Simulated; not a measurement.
# Ba2SrTeO6: the cost of one run

Computed with an electronic-structure code (DFT PBEsol, scalar-relativistic, plane waves, PAW, unless a step's input says otherwise).

### 1 The structure to begin with

Symmetry: R-3, No. 148, trigonal system. The conventional cell has a = 6.189 Å, b = 6.189 Å, c = 14.900 Å, α = 90.00°, β = 90.00°, γ = 120.00°. Ba (site symmetry 3) has 9 O at 2.79 to 3.14 Å as nearest neighbours. Sr (site symmetry -3) is surrounded by 6 O at 2.44 Å. Around Te (site symmetry -3) lie 6 O at 1.96 Å. O (site symmetry 1) has 1 Te at 1.96 Å and 1 Sr at 2.44 Å and 4 O at 2.77 to 2.78 Å and 1 Ba at 2.79 Å as nearest neighbours.

Coordinates:

```xyz
10
Lattice="3.0945 1.7866 4.9666 -3.0945 1.7866 4.9666 0.0000 -3.5732 4.9666" Properties=species:S:1:pos:R:3 pbc="T T T"
Ba    0.0000    0.0000    3.7557
Ba    0.0000    0.0000   11.1442
Sr    0.0000    0.0000    0.0000
Te    0.0000    0.0000    7.4499
O    -1.2040    1.0599    6.3190
O     1.5199    0.5127    6.3190
O    -0.3159   -1.5726    6.3190
O     1.2040   -1.0599    8.5809
O     0.3159    1.5726    8.5809
O    -1.5199   -0.5127    8.5809
```

The structure comes from the Materials Project (structure only).

(A quick probe on a coarse mesh, which set the mesh and smearing, is not shown.)

### 3 Relaxing cell and atoms

File input.yaml:

```yaml
crystal:
  lattice:
    - [3.0944710173, 1.7865936749, 4.9666109846]
    - [-3.0944710173, 1.7865936749, 4.9666109846]
    - [0.0, -3.5731873497, 4.9666109846]
  atoms:
    - { symbol: Ba, position: [0.25206, 0.25206, 0.25206] }
    - { symbol: Ba, position: [0.74794, 0.74794, 0.74794] }
    - { symbol: Sr, position: [0.0, 0.0, 0.0] }
    - { symbol: Te, position: [0.5, 0.5, 0.5] }
    - { symbol: O, position: [0.328441, 0.717506, 0.22634] }
    - { symbol: O, position: [0.717506, 0.22634, 0.328441] }
    - { symbol: O, position: [0.22634, 0.328441, 0.717506] }
    - { symbol: O, position: [0.671559, 0.282494, 0.77366] }
    - { symbol: O, position: [0.77366, 0.671559, 0.282494] }
    - { symbol: O, position: [0.282494, 0.77366, 0.671559] }
basis:
  ecutwfc: 420
kpoints:
  mp_grid: { grid: [6, 6, 6] }
hamiltonian:
  xc: pbesol
scf:
  occupations: { method: gaussian, width: 0.02 }
output:
  forces: true
  stress: true
  eigenvalues: true
  write_density: true
  write_potential: true
  elf: true
  volumetric_format: npy
relax:
  adjacent_minimum: "off"
  f_tol: 0.005
  max_steps: 80
  cell: { stress_tol: 0.05 }
```

On the command line:

```bash
dft run input.yaml --threads 2 --pin off --max-ram 5120MiB --backend cpu --events-out ev --progress --plain --runs-dir out
```

Q: Estimate wall time and peak memory on 2 threads of Arm Neoverse V1, shared host.

About 2.2 min, with a peak of 0.66 GiB.
